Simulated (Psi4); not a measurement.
# SiCl4 (silicon tetrachloride): OMP2/cc-pVDZ (density fitting for correlation)

Aim: the energy change on altering one bond length of SiCl4 (silicon tetrachloride) at OMP2/cc-pVDZ (density fitting for correlation), from 2 runs. 

Program for the calculation: Psi4 1.11.

**1. The system as given**

The species is SiCl4 (5 atoms), meant as a singlet with charge 0. As SMILES, `Cl[Si](Cl)(Cl)Cl`. The shape is that of a PBE0-D4/def2-TZVP optimisation.

Bond lengths: Cl1–Si2 2.021 Å, Si2–Cl3 2.022 Å, Si2–Cl4 2.022 Å, Si2–Cl5 2.021 Å. Angles: Cl1–Si2–Cl3 109.5°, Cl1–Si2–Cl4 109.5°, Cl1–Si2–Cl5 109.5°, Cl3–Si2–Cl4 109.5°, Cl3–Si2–Cl5 109.5°, Cl4–Si2–Cl5 109.5°.

**2. A single-point energy at OMP2/cc-pVDZ (density fitting for correlation)**

cl4si_ase.py reads:

```python
import numpy as np
from ase.calculators.psi4 import Psi4
from ase import Atoms

atoms = Atoms(['Cl', 'Si', 'Cl', 'Cl', 'Cl'], positions=[
    [-0.962600, -0.087600, 1.762300],
    [0.010000, -0.014700, -0.008300],
    [1.655400, -1.185900, 0.078100],
    [-1.212100, -0.676900, -1.476100],
    [0.559300, 1.891400, -0.397500],
])
calc = Psi4(atoms=atoms, method='omp2', basis='cc-pVDZ', memory='1600MB', num_threads=1, charge=0, multiplicity=1, label='calc')
calc.psi4.set_options({'puream': True, 'e_convergence': 1e-09, 'd_convergence': 1e-08, 'scf_type': 'pk', 'num_frozen_docc': 25})
atoms.calc = calc

print(f'energy: {atoms.get_potential_energy():.6f} eV')
```

The run is started by

```sh
$ python cl4si_ase.py
```

calc.dat:

```text
[...]
  Running in c1 symmetry.
[...]
  Nuclear repulsion =  527.177977359409056
[...]
  Multiplicity = 1
[...]
  Nalpha       = 41
  Nbeta        = 41
[...]
    Number of basis functions: 90
[...]
   @RHF iter   1: -2127.09963853789441    1.44458e-01   3.07331e-03 DIIS/ADIIS
[...]
   @RHF iter   9: -2127.14961499193578   -7.73070e-12   3.08126e-09 DIIS
[...]
    Orbital Energies [Eh]
    ---------------------
    Doubly Occupied:
       1A   -104.859471     2A   -104.859467     3A   -104.859462
       4A   -104.859460     5A    -68.962033     6A    -10.588997
       7A    -10.588991     8A    -10.588985     9A    -10.588982
      10A     -8.056108    11A     -8.056105    12A     -8.056099
      13A     -8.056096    14A     -8.053259    15A     -8.053259
      16A     -8.053256    17A     -8.053256    18A     -8.053251
      19A     -8.053250    20A     -8.053248    21A     -8.053248
      22A     -6.296606    23A     -4.403576    24A     -4.403576
      25A     -4.403575    26A     -1.183281    27A     -1.124080
      28A     -1.124072    29A     -1.124067    30A     -0.728236
      31A     -0.603375    32A     -0.603370    33A     -0.603368
      34A     -0.526392    35A     -0.526390    36A     -0.504894
[...]
  @RHF Final Energy: -2127.14961499193578
   => Energetics <=
    Nuclear Repulsion Energy =            527.1779773594090557
    One-Electron Energy =               -3992.6583403814966005
    Two-Electron Energy =                1338.3307480301516534
    Total Energy =                      -2127.1496149919357777
[...]
 Multipole Moments:
 ------------------------------------------------------------------------------------
     Multipole            Electronic (a.u.)      Nuclear  (a.u.)        Total (a.u.)
 ------------------------------------------------------------------------------------
 L = 1.  Multiply by 2.5417464519 to convert [e a0] to [Debye]
 Dipole X            :         -0.0000412            0.0000000           -0.0000412
 Dipole Y            :          0.0001126            0.0000314            0.0001440
 Dipole Z            :          0.0000568           -0.0000000            0.0000568
 Magnitude           :                                                    0.0001602
[...]
	Warning: cc_lambda option is changed to TRUE
	For this residual convergence, default PCG convergence is:     1.00e-07
[...]
	DF-MP2 Total Energy (a.u.)         : -2127.77158651081390
[...]
	DF-MP2 Total Energy (a.u.)         : -2127.77629922746246
[...]
	DF-OMP2 Total Energy (a.u.)        : -2127.77629922747019
[...]
```

On the terminal:

```text
energy: -57899.742252 eV
```

It took 36 s on 1 thread of Intel Xeon 6975P-C (Granite Rapids), shared host; peak memory 0.43 GiB.

**3. The distorted shape at the same level**

input.json reads:

```json
{
  "schema_name": "qcschema_input",
  "schema_version": 1,
  "molecule": {
    "schema_name": "qcschema_molecule",
    "schema_version": 2,
    "symbols": ["Cl", "Si", "Cl", "Cl", "Cl"],
    "geometry": [-3.06469358, -4.48798427, 4.2128496, -1.22674595, -4.35022324, 0.86690052, 1.88260942, -6.56347048, 1.03017286, -3.53618025, -5.60159988, -1.90683948, 1.05692382, 3.57422799, -0.75116613],
    "molecular_charge": 0,
    "molecular_multiplicity": 1,
    "fix_symmetry": "c1",
    "fix_com": true,
    "fix_orientation": true
  },
  "driver": "energy",
  "model": {
    "method": "omp2",
    "basis": "cc-pVDZ"
  },
  "keywords": {
    "puream": true,
    "e_convergence": 1e-09,
    "d_convergence": 1e-08,
    "scf_type": "pk",
    "num_frozen_docc": 25
  }
}
```

The run is started by

```sh
$ psi4 --qcschema input.json -n 1 --memory 1600MB
```

stdout:

```text
[...]
  Running in c1 symmetry.
[...]
  Nuclear repulsion =  438.174539507943052
[...]
  Multiplicity = 1
[...]
  Nalpha       = 41
  Nbeta        = 41
[...]
    Number of basis functions: 90
[...]
   @RHF iter   1: -2126.76885338151578   -1.87774e-01   4.67866e-03 ADIIS/DIIS
[...]
   @RHF iter  14: -2126.92100209653699   -1.31877e-11   5.48408e-09 DIIS
[...]
    Orbital Energies [Eh]
    ---------------------
    Doubly Occupied:
       1A   -104.932114     2A   -104.932110     3A   -104.932108
       4A   -104.728345     5A    -69.047430     6A    -10.660163
       7A    -10.660156     8A    -10.660153     9A    -10.447713
      10A     -8.127185    11A     -8.127180    12A     -8.127177
      13A     -8.124169    14A     -8.124164    15A     -8.124162
      16A     -8.123986    17A     -8.123981    18A     -8.123979
      19A     -7.914608    20A     -7.912437    21A     -7.912437
      22A     -6.378967    23A     -4.485040    24A     -4.484731
      25A     -4.484731    26A     -1.233276    27A     -1.186798
      28A     -1.186791    29A     -0.934143    30A     -0.778174
      31A     -0.653849    32A     -0.653847    33A     -0.608994
      34A     -0.575330    35A     -0.575328    36A     -0.549761
[...]
  @RHF Final Energy: -2126.92100209653699
   => Energetics <=
    Nuclear Repulsion Energy =            438.1745395079430523
    One-Electron Energy =               -3812.7272208673421119
    Two-Electron Energy =                1247.6316792628622352
    Total Energy =                      -2126.9210020965369949
[...]
 Multipole Moments:
 ------------------------------------------------------------------------------------
     Multipole            Electronic (a.u.)      Nuclear  (a.u.)        Total (a.u.)
 ------------------------------------------------------------------------------------
 L = 1.  Multiply by 2.5417464519 to convert [e a0] to [Debye]
 Dipole X            :         78.2239380          -79.4172333           -1.1932954
 Dipole Y            :        279.1026069         -283.2431782           -4.1405713
 Dipole Z            :        -55.2363755           56.0818937            0.8455182
 Magnitude           :                                                    4.3912624
[...]
	Warning: cc_lambda option is changed to TRUE
	For this residual convergence, default PCG convergence is:     1.00e-07
[...]
	DF-MP2 Total Energy (a.u.)         : -2127.57697647986652
[...]
	DF-MP2 Total Energy (a.u.)         : -2127.60335579757566
[...]
	DF-OMP2 Total Energy (a.u.)        : -2127.60335579739785
[...]
```

The result, in JSON:

```text
{
 "driver": "energy",
 "model": {
  "method": "omp2",
  "basis": "cc-pVDZ"
 },
 "success": true,
 "return_result": -2127.603355797398,
 "properties": {
  "calcinfo_nbasis": 90,
  "calcinfo_nmo": 90,
  "calcinfo_nalpha": 41,
  "calcinfo_nbeta": 41,
  "calcinfo_natom": 5,
  "nuclear_repulsion_energy": 438.17453950794305,
  "return_energy": -2127.603355797398,
  "scf_one_electron_energy": -3812.727220867342,
  "scf_two_electron_energy": 1247.6316792628622,
  "scf_dipole_moment": [-1.193295352624034, -4.140571337302447, 0.845518202454862],
  "scf_total_energy": -2126.921002096537,
  "scf_iterations": 14,
  "mp2_singles_energy": 0.0,
  "mp2_doubles_energy": -0.6559743833296411,
  "mp2_correlation_energy": -0.6559743833295215,
  "mp2_total_energy": -2127.5769764798665
 }
}
```

Run time: 34 s. Hardware: 1 thread of Intel Xeon 6975P-C (Granite Rapids), shared host; peak memory 0.41 GiB.

**4. Results**

Level: OMP2/cc-pVDZ (density fitting for correlation), 25 core orbitals frozen.

```
                                                           quantity           value
                                          first shape: total energy  -2127.77630 Eh
                   first shape: HOMO energy (Hartree–Fock orbitals)       -12.91 eV
                   first shape: LUMO energy (Hartree–Fock orbitals)         3.58 eV
                 first shape: HOMO–LUMO gap (Hartree–Fock orbitals)        16.49 eV
          first shape: correlation energy (25 core orbitals frozen)      -626.7 mEh
                                      distorted shape: total energy  -2127.60336 Eh
               distorted shape: HOMO energy (Hartree–Fock orbitals)        -8.36 eV
               distorted shape: LUMO energy (Hartree–Fock orbitals)        -3.82 eV
             distorted shape: HOMO–LUMO gap (Hartree–Fock orbitals)         4.55 eV
      distorted shape: correlation energy (25 core orbitals frozen)      -682.4 mEh
energy change with the Si2–Cl5 bond stretched from 2.021 to 4.447 Å        4.706 eV
```

In words: One bond (distorted shape) is far stretched, which a spin-restricted single reference describes badly; perturbation theory on it can break down and give far too much correlation. With the Si2–Cl5 bond stretched from 2.021 to 4.447 Å the energy rises by 4.71 eV (454 kJ/mol). The first shape isn't relaxed at this level, so the change isn't measured from a minimum. A restricted reference can't describe the breaking bond well at this length.
